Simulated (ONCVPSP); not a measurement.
**Germanium: generating and testing an ONCV potential**

Do these settings give a usable potential? It is generated, then checked for transferability, scattering, ghosts and hardness.

Program: ONCVPSP 4.0.1.1 (patched build). Reference atom: PBE, scalar-relativistic, spherical and spin-unpolarised. All values are calculated.

## 1. The design

Typed settings, in words:

* element: germanium (Ge, Z = 32)
* type: optimised norm-conserving Vanderbilt (ONCV)
* frozen core: [Ar]
* valence charge: 14
* reference configuration: 3d10 4s1.5 4p2.5
* partial waves: 4s: rc 1.55 bohr, ncon 4, nbas 8, qcut 3.3 1/bohr, 2 projectors, debl 0.9 Ha; 4p: rc 1.90 bohr, ncon 3, nbas 6, qcut 3.7 1/bohr, 2 projectors, debl 2.4 Ha; 3d: rc 0.70 bohr, ncon 4, nbas 8, qcut 18 1/bohr, 3 projectors, debl 1.8 Ha
* local potential: polynomial inside 0.50 bohr (lpopt 3, dvloc0 1 Ha)
* core correction: polynomial model core, fcfact 0.3

An earlier all-electron run gives the scale for the radii.

All-electron outer shells of the reference configuration (PBE, scalar-relativistic, ld1.x):

| shell | level (eV) | outermost node (bohr) | outermost maximum (bohr) |
| --- | --- | --- | --- |
| 3s | -169.40 | 0.26 | 0.54 |
| 3p | -116.53 | 0.23 | 0.54 |
| 3d | -30.20 | – | 0.50 |
| 4s | -12.22 | 0.77 | 1.73 |
| 4p | -4.25 | 0.82 | 2.19 |

## 2. The generation run

The input, Ge.dat:

```
# ATOM AND REFERENCE CONFIGURATION
# atsym  z   nc   nv     iexc    psfile
  Ge 32.00    5    3        4      upf
#
#   n    l    f
    1    0    2.00
    2    0    2.00
    2    1    6.00
    3    0    2.00
    3    1    6.00
    3    2   10.00
    4    0    1.50
    4    1    2.50
#
# PSEUDOPOTENTIAL AND OPTIMIZATION
# lmax
    2
#
#   l,   rc,      ep,       ncon, nbas, qcut
    0    1.55    0.00    4    8    3.30
    1    1.90    0.00    3    6    3.70
    2    0.70    0.00    4    8   18.00
#
# LOCAL POTENTIAL
# lloc, lpopt,  rc(5),   dvloc0
    4    3    0.50    1.00
#
# VANDERBILT-KLEINMAN-BYLANDER PROJECTORs
# l, nproj, debl
    0    2    0.90
    1    2    2.40
    2    3    1.80
#
# MODEL CORE CHARGE
# icmod, fcfact, rcfact
    1    0.30    0.00
#
# LOG DERIVATIVE ANALYSIS
# epsh1, epsh2, depsh
   -3.00    5.00    0.02
#
# OUTPUT GRID
# rlmax, drl
    6.00    0.01
#
# TEST CONFIGURATIONS
# ncnf
    4
# nvcnf
#   n    l    f
    3
    3    2   10.00
    4    0    2.00
    4    1    2.00
#
    3
    3    2   10.00
    4    0    2.00
    4    1    1.00
#
    3
    3    2   10.00
    4    0    2.00
    4    1    0.00
#
    3
    3    2   10.00
    4    0    1.00
    4    1    3.00
#
```

Command:

```bash
oncvpsp.x < Ge.dat > Ge.out
```

The output, Ge.out (without the consistency checks and plot data):

```text
ONCVPSP  (Optimized Norm-Conservinng Vanderbilt PSeudopotential)
scalar-relativistic version 4.0.1.1, modified

#   n    l    f        energy (Ha)
    1    0    2.00    -4.0284967E+02
    2    0    2.00    -5.0445083E+01
    2    1    6.00    -4.4084417E+01
    3    0    2.00    -6.2255110E+00
    3    1    6.00    -4.2824679E+00
    3    2   10.00    -1.1097409E+00
    4    0    1.50    -4.4920569E-01
    4    1    2.50    -1.5613843E-01

Reference configufation results
  iterations    27
  all-electron total energy (Ha)   -2.09868789D+03

Begin loop to  construct optimized pseudo wave functions
and semi-local pseudopoentials for all angular momenta

   Wellstate for l =  0  n =  5
     eigenvalue =   0.4508
     asymptotic potential =   0.9508
     half-point radius =  4.3962

Calculating optimized projector #   1

 for l=   0

    Fraction of norm inside rc  0.255882
    Optimizing pswf for qcut=   3.31 a_B^-1,  ecut=   5.47 Ha
    Residual kinetic energy error=  1.07D-02 Ha

    Energy error per electron        Cutoff
         Ha          eV             Ha
         0.01000     0.27211        5.54
         0.00100     0.02721       25.75
         0.00010     0.00272       62.94
         0.00001     0.00027       73.80

Calculating optimized projector #   2

 for l=   0

    Fraction of norm inside rc  0.118442
    Optimizing pswf for qcut=   3.31 a_B^-1,  ecut=   5.47 Ha
    Residual kinetic energy error=  1.13D-02 Ha

    Energy error per electron        Cutoff
         Ha          eV             Ha
         0.01000     0.27211        5.64
         0.00100     0.02721       31.24
         0.00010     0.00272       91.16
         0.00001     0.00027      104.50

   Wellstate for l =  1  n =  6
     eigenvalue =   2.2439
     asymptotic potential =   2.7439
     half-point radius =  3.9343

Calculating optimized projector #   1

 for l=   1

    Fraction of norm inside rc  0.225102
    Optimizing pswf for qcut=   3.71 a_B^-1,  ecut=   6.88 Ha
    Residual kinetic energy error=  4.71D-04 Ha

    Energy error per electron        Cutoff
         Ha          eV             Ha
         0.01000     0.27211        1.85
         0.00100     0.02721        5.24
         0.00010     0.00272       21.33
         0.00001     0.00027       34.98

Calculating optimized projector #   2

 for l=   1

    Fraction of norm inside rc  0.124812
    Optimizing pswf for qcut=   3.71 a_B^-1,  ecut=   6.88 Ha
    Residual kinetic energy error=  8.35D-03 Ha

    Energy error per electron        Cutoff
         Ha          eV             Ha
         0.01000     0.27211        6.49
         0.00100     0.02721        9.89
         0.00010     0.00272       29.01
         0.00001     0.00027       38.63

   Wellstate for l =  2  n =  4
     eigenvalue =   0.6903
     asymptotic potential =   1.1903
     half-point radius =  3.1732

   Wellstate for l =  2  n =  5
     eigenvalue =   2.4903
     asymptotic potential =   2.9903
     half-point radius =  2.8712

Calculating optimized projector #   1

 for l=   2

    Fraction of norm inside rc  0.557768
    Optimizing pswf for qcut=  18.00 a_B^-1,  ecut= 162.01 Ha
    Residual kinetic energy error=  6.49D-04 Ha

    Energy error per electron        Cutoff
         Ha          eV             Ha
         0.01000     0.27211      133.52
         0.00100     0.02721      156.63
         0.00010     0.00272      428.35
         0.00001     0.00027      521.00

Calculating optimized projector #   2

 for l=   2

    Fraction of norm inside rc  0.045564
    Optimizing pswf for qcut=  18.00 a_B^-1,  ecut= 162.01 Ha
    Residual kinetic energy error=  8.91D-05 Ha

    Energy error per electron        Cutoff
         Ha          eV             Ha
         0.01000     0.27211      109.20
         0.00100     0.02721      137.92
         0.00010     0.00272      160.85
         0.00001     0.00027      291.32

Calculating optimized projector #   3

 for l=   2

    Fraction of norm inside rc  0.040840
    Optimizing pswf for qcut=  18.00 a_B^-1,  ecut= 162.01 Ha
    Residual kinetic energy error=  1.65D-04 Ha

    Energy error per electron        Cutoff
         Ha          eV             Ha
         0.01000     0.27211      114.36
         0.00100     0.02721      144.05
         0.00010     0.00272      166.86
         0.00001     0.00027      257.74

Construct Vanderbilt / Kleinmman-Bylander projectors

B matrix Hermiticity error, ll=   0
   1   2    4.6964E-05

  Orthonormal projector coefficients  2.1452E+01  4.2796E+00

B matrix Hermiticity error, ll=   1
   1   2   -1.0633E-04

  Orthonormal projector coefficients  9.4545E+00  6.5828E-01

B matrix Hermiticity error, ll=   2
   1   2    2.6566E-04
   1   3   -5.4806E-04
   2   3    8.7313E-05

  Orthonormal projector coefficients -3.7313E+02 -2.0176E+01 -6.3512E+00

Model core correction analysis
  based on d2Exc/dn_idn_j

d2excae - all-electron derivatives

   -3.335625D-02   -5.425439D-03   -2.244962D-03
   -5.904642D-03   -1.642350D-02   -7.459001D-03
   -2.662751D-03   -8.750671D-03   -4.124140D-03

d2excps - pseudofunction derivatives with no core correction

   -5.396058D-02   -5.969296D-03   -2.314653D-03
   -6.460149D-03   -1.788739D-02   -8.061350D-03
   -2.742768D-03   -9.386670D-03   -4.381960D-03

rms 2nd derivative error    6.897110E-03

Polynomial model core charge

d2excps - pseudofunction derivatives with core correction

   -4.336415D-02   -5.208763D-03   -2.049131D-03
   -5.687763D-03   -1.643080D-02   -7.449530D-03
   -2.466693D-03   -8.741391D-03   -4.095794D-03

rms 2nd derivative error    3.338827E-03

Pseudoatom total energy  -93.693359

Diagnostic tests using Vanderbilt-Kleinman-Bylander pseudopotentials
  1 or more projectors used as specified by nproj input data

   l    rcore       rmatch      e in        delta e   norm test  slope test

   0   1.5571661   1.6044450  -0.4492057  -0.0000014   1.0000356   1.0000144
   0   1.5571661   1.6044450   0.4507943   0.0000069   1.0001599   1.0001599

   1   1.9083862   1.9663290  -0.1561384   0.0000161   1.0000635   0.9996671
   1   1.9083862   1.9663290   2.2438616  -0.0000084   1.0002328   1.0002328

   2   0.7027543   0.7240914  -1.1097409  -0.0002694   1.0002360   0.9999937
   2   0.7027543   0.7240914   0.6902591  -0.0005225   1.0005126   1.0005126
   2   0.7027543   0.7240914   2.4902591  -0.0005389   1.0005952   1.0005952

 Testing for bound ghosts
   n   l    E NL Schr. Eq   E Basis Diag.   E Cutoff

       0                      -12.117801    107.27  WARNING - GHOST(-)
   1   0       -0.449207       -0.436240    107.27

       1                       -1.834792     41.86  WARNING - GHOST(-)
   2   1       -0.156122       -0.139285     41.86

   3   2       -1.110010       -1.072171    896.36

 Testing for highly-localized positive-energy ghosts
       l    <radius>/rc     E Basis Diag.   E Cutoff

       0        0.985832        5.413022    107.27  WARNING - GHOST(+)

       2        0.415794        6.452311    896.36  WARNING - GHOST(+)

       2        0.981170      251.965323    896.36  WARNING - GHOST(+)

Test configuration 0

   n   l     f        eae           eps        diff
   1   0  2.0000 -402.84967293
   2   0  2.0000  -50.44508303
   2   1  6.0000  -44.08441713
   3   0  2.0000   -6.22551101
   3   1  6.0000   -4.28246790
   3   2 10.0000   -1.10974092   -1.11001029   -2.69D-04
   4   0  1.5000   -0.44920569   -0.44920713   -1.44D-06
   4   1  2.5000   -0.15613843   -0.15612233    1.61D-05

    Total energies and differences
      AE_ref= -2.09868789D+03  AE_tst= -2.09868789D+03  dif=  0.00D+00
      PS_ref= -9.36933593D+01  PS_tst= -9.36933593D+01  dif= -1.56D-13
      PSP excitation error=  1.56D-13

Test configuration 1

   n   l     f        eae           eps        diff
   1   0  2.0000 -402.81570560
   2   0  2.0000  -50.41248757
   2   1  6.0000  -44.05181077
   3   0  2.0000   -6.19192659
   3   1  6.0000   -4.24897334
   3   2 10.0000   -1.07715362   -1.07765242   -4.99D-04
   4   0  2.0000   -0.43112376   -0.43110370    2.01D-05
   4   1  2.0000   -0.14315416   -0.14313072    2.34D-05

    Total energies and differences
      AE_ref= -2.09868789D+03  AE_tst= -2.09883316D+03  dif= -1.45D-01
      PS_ref= -9.36933593D+01  PS_tst= -9.38386403D+01  dif= -1.45D-01
      PSP excitation error=  1.81D-05

Test configuration 2

   n   l     f        eae           eps        diff
   1   0  2.0000 -403.15060002
   2   0  2.0000  -50.74465659
   2   1  6.0000  -44.38432619
   3   0  2.0000   -6.52362329
   3   1  6.0000   -4.58069972
   3   2 10.0000   -1.40818962   -1.40703301    1.16D-03
   4   0  2.0000   -0.72980429   -0.72985822   -5.39D-05
   4   1  1.0000   -0.41315242   -0.41316501   -1.26D-05

    Total energies and differences
      AE_ref= -2.09868789D+03  AE_tst= -2.09855959D+03  dif=  1.28D-01
      PS_ref= -9.36933593D+01  PS_tst= -9.35650505D+01  dif=  1.28D-01
      PSP excitation error= -1.52D-06

Test configuration 3

   n   l     f        eae           eps        diff
   1   0  2.0000 -403.55957955
   2   0  2.0000  -51.14734444
   2   1  6.0000  -44.78776752
   3   0  2.0000   -6.92516083
   3   1  6.0000   -4.98220147
   3   2 10.0000   -1.80786425   -1.80372093    4.14D-03
   4   0  2.0000   -1.07491036   -1.07531141   -4.01D-04

    Total energies and differences
      AE_ref= -2.09868789D+03  AE_tst= -2.09799220D+03  dif=  6.96D-01
      PS_ref= -9.36933593D+01  PS_tst= -9.29974708D+01  dif=  6.96D-01
      PSP excitation error= -1.98D-04

Test configuration 4

   n   l     f        eae           eps        diff
   1   0  2.0000 -402.88231889
   2   0  2.0000  -50.47638987
   2   1  6.0000  -44.11572528
   3   0  2.0000   -6.25782971
   3   1  6.0000   -4.31469004
   3   2 10.0000   -1.14104686   -1.14110383   -5.70D-05
   4   0  1.0000   -0.46624101   -0.46625788   -1.69D-05
   4   1  3.0000   -0.16843102   -0.16842093    1.01D-05

    Total energies and differences
      AE_ref= -2.09868789D+03  AE_tst= -2.09854017D+03  dif=  1.48D-01
      PS_ref= -9.36933593D+01  PS_tst= -9.35456153D+01  dif=  1.48D-01
      PSP excitation error= -2.34D-05
```

Run time: 4.5 s. Hardware: 1 thread of Neoverse-V2, shared host.

Partial waves on a coarse radial grid (AE all-electron, PS pseudo):

```
r (bohr)   3d AE   3d PS    4s AE   4s PS
   0.095  0.1495  0.0606   0.1419  0.0204
   0.190  0.5317  0.3386   0.1572  0.0406
   0.285  0.8723  0.7933  -0.1005  0.0625
   0.380  1.0741  1.1378  -0.2964  0.0895
   0.475  1.1493  1.2074  -0.3502  0.1244
   0.570  1.1371  1.1558  -0.2902  0.1673
   0.665  1.0746  1.0746  -0.1647  0.2156
   0.760  0.9878  0.9876  -0.0123  0.2674
   0.855  0.8922  0.8920   0.1425  0.3231
   0.950  0.7966  0.7964   0.2856  0.3854
   1.045  0.7057  0.7055   0.4102  0.4552
   1.140  0.6218  0.6216   0.5140  0.5290
   1.235  0.5457  0.5455   0.5969  0.6000
   1.330  0.4777  0.4775   0.6602  0.6604
   1.425  0.4173  0.4171   0.7062  0.7062
   1.520  0.3640  0.3639   0.7370  0.7370
   1.615  0.3173  0.3172   0.7549  0.7549
   1.710  0.2763  0.2762   0.7620  0.7619
   1.805  0.2406  0.2405   0.7599  0.7599
   1.900  0.2093  0.2092   0.7505  0.7505
   1.995  0.1820  0.1820   0.7352  0.7351
   2.090  0.1583  0.1582   0.7151  0.7151
   2.185  0.1375  0.1375   0.6914  0.6914
   2.280  0.1195  0.1194   0.6651  0.6651
   2.375  0.1038  0.1037   0.6369  0.6369
   2.470  0.0901  0.0901   0.6075  0.6075
```

Densities times 4π (e/bohr³); a dash where the program caps the true core:

```
r (bohr)  pseudo valence  true core  model core
   0.095           4.135          –       24.85
   0.285           77.56      204.5       23.97
   0.475           64.78      65.32        20.3
   0.665           26.38      28.72        13.9
   0.855           11.25      9.269       7.162
   1.045            5.04      2.679       2.616
   1.235           2.545     0.7463      0.7463
   1.425           1.496     0.2062      0.2062
   1.615          0.9969    0.05727     0.05727
   1.805          0.7151      0.016       0.016
   1.995           0.529   0.004519    0.004519
   2.185          0.3968   0.001288    0.001288
   2.375           0.299  0.0003705   0.0003705
```

## 3. The configuration tests of the same run

The tests as a table, with energies relative to 3d10 4s1.5 4p2.5.

| valence configuration | charge | ΔE all-electron (eV) | error AE − PS (meV) |
| --- | --- | --- | --- |
| 3d10 4s2 4p2 | 0 | -3.953 | +0.5 |
| 3d10 4s2 4p1 | +1 | 3.491 | 0.0 |
| 3d10 4s2 4p0 | +2 | 18.931 | -5.4 |
| 3d10 4s1 4p3 | 0 | 4.020 | -0.6 |

## 4. Logarithmic derivatives

Taken from the files of the generation run. The phase is arctan(r·R′/R) of the radial function R, unwrapped, with energies in Ha. A pole is an energy at which the radial function vanishes at the test radius. The pseudo phase is shifted by a multiple of π to meet the all-electron one at the reference energy. Levels narrower than the energy grid can be missing from the poles. The last column is the largest difference on the grid between −0.5 and +0.5 Ha.

```tsv
channel	radius (bohr)	reference (Ha)	poles AE	poles PS	window around the reference with phases within 0.05 rad (Ha)	largest difference near zero (rad)
s	1.58	-0.45	3.28	3.13	below 4.1	0.000
p	1.93	-0.16	2.01	-1.82, 2.01	-1.8 to 4.4	0.000
d	0.71	-1.11	4.58	4.58	the whole range	0.000
```

Phases (rad) along the scan:

```
E (Ha)    p AE    p PS    s AE    s PS
 -2.98   1.273   4.407   1.117   1.113
 -2.54   1.231   4.365   1.036   1.032
 -2.10   1.172   4.301   0.913   0.910
 -1.66   1.079   1.091   0.712   0.710
 -1.22   0.911   0.913   0.365   0.364
 -0.78   0.549   0.549  -0.161  -0.162
 -0.34  -0.217  -0.217  -0.672  -0.672
  0.10  -0.918  -0.918  -0.999  -0.999
  0.54  -1.235  -1.235  -1.189  -1.189
  0.98  -1.391  -1.391  -1.307  -1.308
  1.42  -1.484  -1.484  -1.388  -1.388
  1.86  -1.551  -1.551  -1.447  -1.448
  2.30  -1.607  -1.607  -1.493  -1.495
  2.74  -1.661  -1.661  -1.530  -1.536
  3.18  -1.723  -1.723  -1.563  -1.575
  3.62  -1.805  -1.808  -1.594  -1.617
  4.06  -1.943  -1.957  -1.623  -1.673
  4.50  -2.255  -2.324  -1.652  -1.786
  4.94  -3.137  -3.386  -1.684  -2.537
```

## 5. Plane-wave cutoff and ghosts

From the same output: the cutoffs (Ha) at which the residual kinetic energy of the hardest occupied pseudo-wave falls to 1 and 0.1 mHa per electron are 157 Ha and 428 Ha.

The program's own ghost test: GHOST(-) flagged for s at -329.7 eV, p at -49.9 eV; GHOST(+) flagged for s at 147.3 eV, d at 175.6 eV, d at 6856.3 eV.

Cutoff (Ha) at which the first wave of each channel reaches a given error (Ha per electron):

```
  error     s     p      d
1.0e-02   5.5   1.9  133.5
3.2e-03  10.6   2.6  145.7
1.0e-03  25.8   5.2  156.6
3.2e-04  52.7   7.7  216.7
1.0e-04  62.9  21.3  428.3
3.2e-05  68.8  28.3  479.3
1.0e-05  73.8  35.0  521.0
```

## 6. Results

| quantity | value |
| --- | --- |
| cutoffs for 1 and 0.1 mHa per electron, occupied waves | 157 Ha and 428 Ha |
| bound ghosts | s at -329.74 eV, p at -49.93 eV |
| GHOST(+) flags | s at 147 eV, d at 176 eV, d at 6856 eV |
| largest test error (AE − PS) | -5.4 meV, for 3d10 4s2 4p0 |
| largest phase difference near zero energy, channels read | 0.000 rad |
| rms error of d²Exc/dn², without and with the model core | 6.90 and 3.34 mHa |

A bound ghost (s, p) makes it unfit for use: electrons can fall into a state that the atom doesn't have. The worst unpolarised test, 3d10 4s2 4p0, is off by 5.4 meV on 18.9 eV; by total energies transferability rates as good. Atomic tests can pass in spite of a ghost, since they solve only for the levels asked. The potential is very hard: the looser tolerance needs 157 Ha. The tighter tolerance needs 428 Ha, and converged work needs a cutoff nearer that. At the looser tolerance the 3d wave is the slowest; 4s needs 26 Ha. Near zero energy the phases of the channels with partial waves agree within 0.001 rad. The pseudo curves have a pole with no partner nearby in the atom's: p at -1.82 Ha. The program also flags highly localised states, GHOST(+) (s, d). These are tests on the free atom; a crystal test is still owed.
